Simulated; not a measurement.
# MgSi: the cost of one run

Program: an electronic-structure code. Level of theory: DFT PBE, scalar-relativistic, plane waves, PAW. These are calculated values, not measurements.

1 further run of the same task is left out (set aside as unsound or not needed).

## Step 1: Starting point

The structure is orthorhombic, space group Cmcm (No. 63). The conventional cell has a = 4.830 Å, b = 11.330 Å, c = 4.040 Å, α = 90.00°, β = 90.00°, γ = 90.00°. Sr (site symmetry m2m) is surrounded by 7 Si at 3.26 to 3.36 Å. Si (site symmetry m2m) has 2 Si at 2.51 Å and 7 Sr at 3.26 to 3.36 Å as nearest neighbours.

As a file:

```
CELL_PARAMETERS angstrom
2.41500 -5.66500 0.00000
2.41500 5.66500 0.00000
0.00000 0.00000 4.04000
ATOMIC_POSITIONS crystal
Sr 0.64000 0.36000 0.75000
Sr 0.36000 0.64000 0.25000
Si 0.93400 0.06600 0.75000
Si 0.06600 0.93400 0.25000
```

The structure comes from the Crystallography Open Database.

## Step 2: One element swapped, cell strained: Sr → Mg, first probe

Against the listed cell: Mg takes all sites of Sr, and lengths are scaled by 0.894 as a first guess of the size; strain xx, yy, zz, yz, xz, xy = +1.5, +1.5, +1.5, +0.0, +0.0, +0.0 %.

input.yaml reads:

```yaml
crystal:
  lattice:
    - [2.1911868918, -5.1399891271, 0.0]
    - [2.1911868918, 5.1399891271, 0.0]
    - [0.0, 0.0, 3.6655880094]
  atoms:
    - { symbol: Mg, position: [0.64, 0.36, 0.75] }
    - { symbol: Mg, position: [0.36, 0.64, 0.25] }
    - { symbol: Si, position: [0.934, 0.066, 0.75] }
    - { symbol: Si, position: [0.066, 0.934, 0.25] }
basis:
  ecutwfc: 420
kpoints:
  mp_grid: { grid: [4, 4, 6] }
hamiltonian:
  xc: pbe
scf:
  occupations: { method: gaussian, width: 0.1 }
output:
  forces: true
  stress: true
  eigenvalues: true
```

**Question.** How long does this run take on 1 thread of an x86-64 CPU, shared host, and how much memory does it need?

About 1.8 s, with a peak of 0.4 GiB.
